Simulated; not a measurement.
# ZrTiTe4: a trial structure relaxed, part 4 of 4

Where does this trial cell of ZrTiTe4 go when cell and atoms are let free?

DFT PBE, scalar-relativistic, plane waves, PAW.

## 6. Changing settings: xc lda, ecutwfc left out

input.yaml

```yaml
crystal:
  lattice:
    - [0.0, 4.3671720633, 4.3671720633]
    - [4.3671720633, 0.0, 4.3671720633]
    - [4.3671720633, 4.3671720633, 0.0]
  atoms:
    - { symbol: Zr, position: [0.0, 0.0, 0.0], spin: 0.49 }
    - { symbol: Ti, position: [0.75, 0.75, 0.75], spin: 2.03 }
    - { symbol: Te, position: [0.3748805751, 0.8753582748, 0.3748805751] }
    - { symbol: Te, position: [0.3748805751, 0.3748805751, 0.3748805751] }
    - { symbol: Te, position: [0.8753582748, 0.3748805751, 0.3748805751] }
    - { symbol: Te, position: [0.3748805751, 0.3748805751, 0.8753582748] }
kpoints:
  mp_grid: { grid: [8, 8, 8] }
hamiltonian:
  xc: lda
scf:
  occupations: { method: gaussian, width: 0.1 }
output:
  forces: true
  eigenvalues: true
  stress: true
magnetization:
  spin_polarized: true
```

Launch:

```bash
$ dft run input.yaml --threads 1 --pin off --max-ram 2560MiB --backend cpu --events-out ev --progress --plain --runs-dir out
```

Log:

```text
Warning: where an SCF of this run starts from atoms to list the orders of its open shells, Ti (site 1, from 0) starts with 2.00 μB on its 3d shell, in the place of the 2.03 μB that the deck gives it: its open shells can hold no more by Hund's first rule. To start from spheres of the given moment, type scf.initial_density.shell_occupations: []
Warning: RAYON_NUM_THREADS=1 ignored (pool sized by the plan → 1); use --threads N
Engine: dft, x86_64-unknown-linux-gnu
Pseudopotentials: kind: paw
Pseudopotential: Zr, paw, valence charge 12, recommended cutoff 420 eV (normal), Zr.paw
Pseudopotential: Ti, paw, valence charge 12, recommended cutoff 420 eV (normal), Ti.paw
Pseudopotential: Te, paw, valence charge 16, recommended cutoff 420 eV (normal), Te.paw
Functional definition: SPW92
  exchange = slater_x
  correlation = pw_c
Crystal: 6 atoms, lattice volume = 166.583 Å³
Basis set: ecut = 420 eV, 3287 PW (Γ)
Bands: 55, of which v1, the nominal top of the filled ones, is band 44 counted from 1 (43 counted from 0)
Symmetry: 24 space group operations
Space group: F-43m (ITA 216), of the structure as read, at distance tolerance 5.5e-5 Å
Magnetic group: BNS 216.74 (UNI 1576), of the structure as read, at distance tolerance 5.5e-5 Å
k-points: 29 of 512 (time reversal used)
Non-local potential: Zr, projectors of the file, l = 0: 3, l = 1: 2, l = 2: 2, l = 3: 2
Non-local potential: Ti, projectors of the file, l = 0: 3, l = 1: 2, l = 2: 3, l = 3: 1
Non-local potential: Te, projectors of the file, l = 0: 2, l = 1: 2, l = 2: 2, l = 3: 2
PAW form: soft (Blöchl's): semilocal exchange-correlation on the pseudo side does not see the compensation charge
PAW frozen core: Zr, regenerated for the run's functional, and the local potential with it (the file was generated under x = pbe(κ = 0.804, μ = 0.2195149727645171), c = pbe(β = 0.06672455060314922))
PAW frozen core: Ti, regenerated for the run's functional, and the local potential with it (the file was generated under x = pbe(κ = 0.804, μ = 0.2195149727645171), c = pbe(β = 0.06672455060314922))
PAW frozen core: Te, regenerated for the run's functional, and the local potential with it (the file was generated under x = pbe(κ = 0.804, μ = 0.2195149727645171), c = pbe(β = 0.06672455060314922))
PAW one-centre angular grid: Zr, 590 points (default); XC on 64 Gauss nodes
PAW one-centre angular grid: Ti, 590 points (default); XC on 64 Gauss nodes
PAW one-centre angular grid: Te, 590 points (default); XC on 64 Gauss nodes
Initial density: superposition of atomic densities (chi_scale 0.1, normalization cell, long waves kept (reshape's long-wave potential 0.00 eV rms))
Starting moments: Σ|m| = 2.52 μB on 2 of 6 sites
Initial wavefunctions: pseudopotential atomic-orbital guess
Functional: x = slater, c = lda
SCF iter   1: F=—  HF=-33832.780616 eV  |F-HF|=—  |Δ(HF+E_count)|=         —  Δρ=3.15e-2 (↑3.15e-2 ↓2.59e-2)  dr2=8.13e0  dr2_m=7.72e-1  M=0.965 μB ∫|m|=0.999 μB  β_m=0.30  ethr=3.10e-3  ⟨swp⟩=6.1  Hψ=13301  notcnv=0
Mixer restart at iter 1: flushing history
preconditioner: auto → Kerker (q_TF=auto, 2.453 Å⁻¹)  [metal: Δε(μ)=0.008 eV  Ē_g=6.209 eV  σ=0.100 eV  W_gap=0.05  n_scr=50 (ndim 8)  ℏωp=16.3 eV  f_vac=0.000  D(μ)=8.82/eV (n_scr^D=64)]
spin=Collinear: Kerker preconditioning applied to the charge; magnetization (m = ρ↑ − ρ↓) channel mixes plain (no charge-response kernel on spin).
SCF iter   2: F=—  HF=-33832.304521 eV  |F-HF|=—  |Δ(HF+E_count)|=   4.76e-1  Δρ=1.72e-2 (↑1.71e-2 ↓1.72e-2)  dr2=4.05e0  dr2_m=2.30e-1  M=1.182 μB ∫|m|=1.221 μB  β_m=0.54  ethr=3.10e-3  ⟨swp⟩=2.1  Hψ=4142  notcnv=0  defer=145
SCF iter   3: F=—  HF=-33831.591902 eV  |F-HF|=—  |Δ(HF+E_count)|=   7.13e-1  Δρ=1.01e-2 (↑1.01e-2 ↓5.54e-3)  dr2=2.46e-1  dr2_m=7.82e-2  M=1.903 μB ∫|m|=1.959 μB  β_m=0.77  ethr=3.10e-3  ⟨swp⟩=3.0  Hψ=4559  notcnv=0  defer=158
SCF iter   4: F=—  HF=-33831.755291 eV  |F-HF|=—  |Δ(HF+E_count)|=   1.63e-1  Δρ=2.59e-3 (↑2.59e-3 ↓1.40e-3)  dr2=4.52e-2  dr2_m=2.61e-3  M=2.123 μB ∫|m|=2.189 μB  β_m=0.83  ethr=2.79e-4  ⟨swp⟩=2.6  Hψ=5158  notcnv=0  defer=150
SCF iter   5: F=—  HF=-33831.746648 eV  |F-HF|=—  |Δ(HF+E_count)|=   8.64e-3  Δρ=2.74e-3 (↑2.74e-3 ↓6.66e-4)  dr2=1.77e-2  dr2_m=3.64e-3  M=2.153 μB ∫|m|=2.225 μB  β_m=0.91  ethr=5.14e-5  ⟨swp⟩=2.0  Hψ=4991  notcnv=0  defer=151
SCF iter   6: F=—  HF=-33831.751509 eV  |F-HF|=—  |Δ(HF+E_count)|=   4.86e-3  Δρ=8.58e-4 (↑8.58e-4 ↓2.90e-4)  dr2=3.77e-3  dr2_m=2.28e-4  M=2.196 μB ∫|m|=2.269 μB  β_m=0.90  ethr=2.01e-5  ⟨swp⟩=2.0  Hψ=4813  notcnv=0  defer=151
SCF iter   7: F=—  HF=-33831.751940 eV  |F-HF|=—  |Δ(HF+E_count)|=   4.31e-4  Δρ=2.61e-4 (↑2.61e-4 ↓1.95e-4)  dr2=5.15e-4  dr2_m=3.55e-5  M=2.223 μB ∫|m|=2.299 μB  β_m=0.95  ethr=4.28e-6  ⟨swp⟩=3.0  Hψ=5780  notcnv=0  defer=150
SCF iter   8: F=—  HF=-33831.751974 eV  |F-HF|=—  |Δ(HF+E_count)|=   3.35e-5  Δρ=1.22e-4 (↑1.22e-4 ↓4.50e-5)  dr2=7.35e-5  dr2_m=7.80e-6  M=2.250 μB ∫|m|=2.328 μB  β_m=0.98  ethr=5.85e-7  ⟨swp⟩=2.0  Hψ=3415  notcnv=0  defer=150
SCF iter   9: F=—  HF=-33831.751974 eV  |F-HF|=—  |Δ(HF+E_count)|=   2.15e-7  Δρ=1.02e-4 (↑1.02e-4 ↓2.44e-5)  dr2=3.01e-5  dr2_m=5.31e-6  M=2.259 μB ∫|m|=2.338 μB  β_m=0.99  ethr=8.36e-8  ⟨swp⟩=2.1  Hψ=3867  notcnv=0  defer=150
SCF iter  10: F=—  HF=-33831.751979 eV  |F-HF|=—  |Δ(HF+E_count)|=   5.21e-6  Δρ=2.68e-5 (↑2.31e-5 ↓2.68e-5)  dr2=7.44e-6  dr2_m=3.16e-7  M=2.264 μB ∫|m|=2.343 μB  β_m=0.99  ethr=3.42e-8  ⟨swp⟩=2.0  Hψ=3595  notcnv=0  defer=150
SCF iter  11: F=—  HF=-33831.751979 eV  |F-HF|=—  |Δ(HF+E_count)|=   6.39e-8  Δρ=2.53e-5 (↑2.53e-5 ↓1.22e-5)  dr2=1.24e-6  dr2_m=4.12e-7  M=2.266 μB ∫|m|=2.345 μB  β_m=0.91  ethr=8.46e-9  ⟨swp⟩=2.0  Hψ=4992  notcnv=0  defer=150
SCF iter  12: F=—  HF=-33831.751979 eV  |F-HF|=—  |Δ(HF+E_count)|=   1.36e-7  Δρ=1.07e-5 (↑1.07e-5 ↓3.48e-6)  dr2=6.99e-7  dr2_m=4.23e-8  M=2.266 μB ∫|m|=2.346 μB  β_m=0.96  ethr=1.41e-9  ⟨swp⟩=2.0  Hψ=5786  notcnv=0  defer=150
SCF iter  13: F=—  HF=-33831.751979 eV  |F-HF|=—  |Δ(HF+E_count)|=   8.01e-8  Δρ=3.72e-6 (↑3.72e-6 ↓2.06e-6)  dr2=1.44e-7  dr2_m=4.51e-9  M=2.266 μB ∫|m|=2.346 μB  β_m=0.98  ethr=7.94e-10  ⟨swp⟩=2.0  Hψ=3415  notcnv=0  defer=150
SCF iter  14: F=—  HF=-33831.751979 eV  |F-HF|=—  |Δ(HF+E_count)|=  4.58e-10  Δρ=3.28e-7 (↑3.28e-7 ↓1.95e-7)  dr2=7.37e-10  dr2_m=1.74e-11  M=2.267 μB ∫|m|=2.346 μB  β_m=0.99  ethr=1.63e-10  ⟨swp⟩=2.0  Hψ=3544  notcnv=0  defer=150
SCF iter  15: F=-33831.751979 eV  HF=-33831.751979 eV  |F-HF|=1.38e-10  |Δ(HF+E_count)|=  1.16e-10  Δρ=1.87e-7 (↑1.87e-7 ↓6.12e-8)  dr2=1.50e-10  dr2_m=9.90e-12  M=2.267 μB ∫|m|=2.346 μB  ethr=1.00e-12  ⟨swp⟩=8.3  Hψ=11812  notcnv=0
SCF 1 converged in 15 iterations: F = -33831.751979 eV  dr2 = 1.50e-10
SCF converged after 15 iterations
Magnetization: 2.2667 μB (45.1333 up, 42.8667 down)
Absolute magnetization: 2.3503 μB (∫|ρ↑−ρ↓|, with the PAW one-centre terms)
Spin contamination: 0.1531 ħ² per cell (⟨S²⟩ above its minimum at these occupations)
Per-site moments (μB) at R_I (Å): [(0.22487010406064242, 1.493560906745069), (1.6541021270128542, 1.4938203741627387), (0.0027047557754552917, 1.272606494272359), (0.002704755775456585, 1.272606494272359), (0.0027047557754559057, 1.272606494272359), (0.002704755775455973, 1.272606494272359)]
Free energy (F): -33831.751979 eV
Harris-Foulkes:  -33831.751979 eV  (|F-HF|=1.38e-10)
Internal energy: -33831.705683 eV  (E = F + TS)
E sigma→0 (E₀):  -33831.728831 eV
Entropy (-TS):   -0.046296 eV (-7.716 meV/atom)
Fermi energy:    11.312138 eV
--- Per-component energies (eV) ---
  E_band       = -1261.802336
  E_kinetic    = 1325.222350
  E_local      = -6381.374157  (includes V_loc(G=0)·N_el)
  E_nonlocal   = -1118.352063
  E_hartree    = 3711.523593
  E_xc         = -749.007791
  E_vxc        = -726.893806  (∫ρ·V_xc dr)
  E_paw        = -21887.528247  (= ΣΔE_a)
  E_vpaw       = -1783.451102  (= ΣTr[D̂ρ^β])
  E_aug_tail   = -0.000626  (compensation charges beyond the density's cutoff)
  E_ewald      = -8735.599737
  E_core_change = 3.410996  (= ΣΔE_core)
  E_smearing   = -0.046296  (= −TS)
  E_closure    = -0.000000  (closes the sum)
  Σ components = -33831.751979   (vs F -33831.751979, Δ=0.00e0)
--- Forces (eV/Å), atoms counted from 1 ---
  atom   1  Zr    -0.00000000     0.00000000     0.00000000
  atom   2  Ti     0.00000000    -0.00000000     0.00000000
  atom   3  Te     0.00174199    -0.00174199     0.00174199
  atom   4  Te    -0.00174199    -0.00174199    -0.00174199
  atom   5  Te    -0.00174199     0.00174199     0.00174199
  atom   6  Te     0.00174199     0.00174199    -0.00174199
  max |Σ_I F_I| component: 1.50e-17 eV/Å
--- Stress (GPa, compression-positive) ---
       -4.305853       0.000000       0.000000
       -0.000000      -4.305853      -0.000000
        0.000000      -0.000000      -4.305853
  P = ⅓ Tr σ = -4.3059 GPa (-43.059 kbar)
--- Band table (eV; the first three rows and the last of 58) ---
  k-point 0 ↑: bands = ["-46.2037", "-38.8770", "-26.4437", "-26.4100", "-26.4100", "-26.4100", "-26.4028", "-26.4028", "-26.3422", "-26.3422", "-26.3422", "-26.3158", "-26.3158", "-26.3158", "-26.3066", "-26.3066", "-26.3066", "-26.2922", "-26.2922", "-26.2763", "-26.2763", "-26.2763", "-22.7548", "-22.7548", "-22.7548", "-16.8710", "-16.8710", "-16.8710", "-3.4445", "0.4222", "0.4222", "0.4222", "3.2424", "5.5564", "5.5564", "5.5564", "6.7300", "6.7300", "9.1851", "10.8614", "10.8614", "10.8614", "11.6864", "11.6864", "12.1405", "12.1405", "12.1405", "12.5471", "12.5471", "12.5471", "12.6873", "12.6873", "12.8487", "12.8487", "12.8487"]
  k-point 1 ↑: bands = ["-46.2037", "-38.8770", "-26.4414", "-26.4090", "-26.4084", "-26.4084", "-26.4007", "-26.4007", "-26.3454", "-26.3425", "-26.3425", "-26.3179", "-26.3179", "-26.3158", "-26.3066", "-26.3060", "-26.3060", "-26.2925", "-26.2925", "-26.2780", "-26.2780", "-26.2763", "-22.7548", "-22.7548", "-22.7548", "-16.8711", "-16.8710", "-16.8710", "-3.3800", "0.1099", "0.4002", "0.4002", "3.5727", "5.5929", "5.6563", "5.6563", "6.7922", "6.7922", "9.4543", "10.7533", "10.7616", "10.7616", "11.5910", "11.5910", "11.7535", "11.8726", "11.8726", "12.3953", "12.3953", "12.5475", "12.5475", "12.5628", "12.7611", "13.3483", "13.3483"]
  k-point 2 ↑: bands = ["-46.2037", "-38.8770", "-26.4359", "-26.4066", "-26.4066", "-26.4053", "-26.3922", "-26.3922", "-26.3545", "-26.3439", "-26.3439", "-26.3239", "-26.3239", "-26.3158", "-26.3067", "-26.3041", "-26.3041", "-26.2932", "-26.2932", "-26.2821", "-26.2821", "-26.2763", "-22.7548", "-22.7548", "-22.7548", "-16.8714", "-16.8710", "-16.8710", "-3.1977", "-0.5122", "0.3488", "0.3488", "4.0994", "5.8779", "5.8779", "5.9240", "7.0326", "7.0326", "10.0848", "10.2711", "10.2711", "10.4019", "11.1822", "11.3033", "11.3033", "11.6237", "11.6237", "11.9962", "12.2009", "12.2009", "12.5043", "12.5043", "12.6017", "13.1600", "13.5715"]
  k-point 28 ↓: bands = ["-44.8927", "-38.7796", "-26.4043", "-26.4037", "-26.3944", "-26.3943", "-26.3669", "-26.3664", "-26.3653", "-26.3645", "-26.3401", "-26.3398", "-26.3305", "-26.3305", "-26.3051", "-26.3050", "-26.2990", "-26.2987", "-26.2955", "-26.2953", "-26.2885", "-26.2884", "-21.4563", "-21.4563", "-21.4563", "-16.7587", "-16.7586", "-16.7584", "-2.1250", "-2.0942", "0.1245", "0.1399", "6.0395", "6.0437", "6.3891", "6.4819", "8.2759", "8.2933", "8.5981", "8.6849", "10.5490", "10.8731", "11.2280", "11.3268", "11.5247", "11.5411", "11.8076", "11.8565", "12.1294", "12.3724", "13.0542", "13.0578", "13.2994", "13.4144", "14.0637"]
```

Wall time 36 s (1 thread of Intel Xeon 6975P-C (Granite Rapids), shared host); peak memory 0.69 GiB.

```tsv
run	ending	energy change	pressure (GPa)	gap (eV)	abs. moment (μB)	force (eV/Å)	cycles	time
step 5	converged	-	0.0	0.00	3.32	0.01	-	2.7 min
variant	converged	not comparable	-4.3	0.00	2.35	0.00	15	36 s
```

A change of functional puts the total energy on another scale; the pressure goes from 0.0 to -4.3 GPa and the absolute moment goes from 3.32 to 2.35 μB. At this fixed cell a lower pressure means that this functional prefers a smaller volume than the reference.

## 7. Summary of results

This closing draws on all 4 parts. Changes of volume or cell count from the first structure of part 1.

```
                              quantity                                                                      value
symmetry at the end (tolerance 0.05 Å)                                                space group F-43m (No. 216)
                     conventional cell  a = 8.734 Å, b = 8.734 Å, c = 8.734 Å, α = 90.00°, β = 90.00°, γ = 90.00°
                                volume                                                              27.76 Å³/atom
              energy over the elements                                                              +0.76 eV/atom
                       gap on the mesh                                                               none (metal)
                          total moment                                                               3.10 μB/cell
```

What this shows: The space group F-43m (No. 216) is kept, and the volume per atom shrinks by 6.3 % from the first guess. The formation energy is positive, so the separate elements lie lower. No finished test with a distortion of lower symmetry is shown, so the end may be a saddle point. Spin-orbit coupling is left out for Te. Other magnetic orders were not searched.
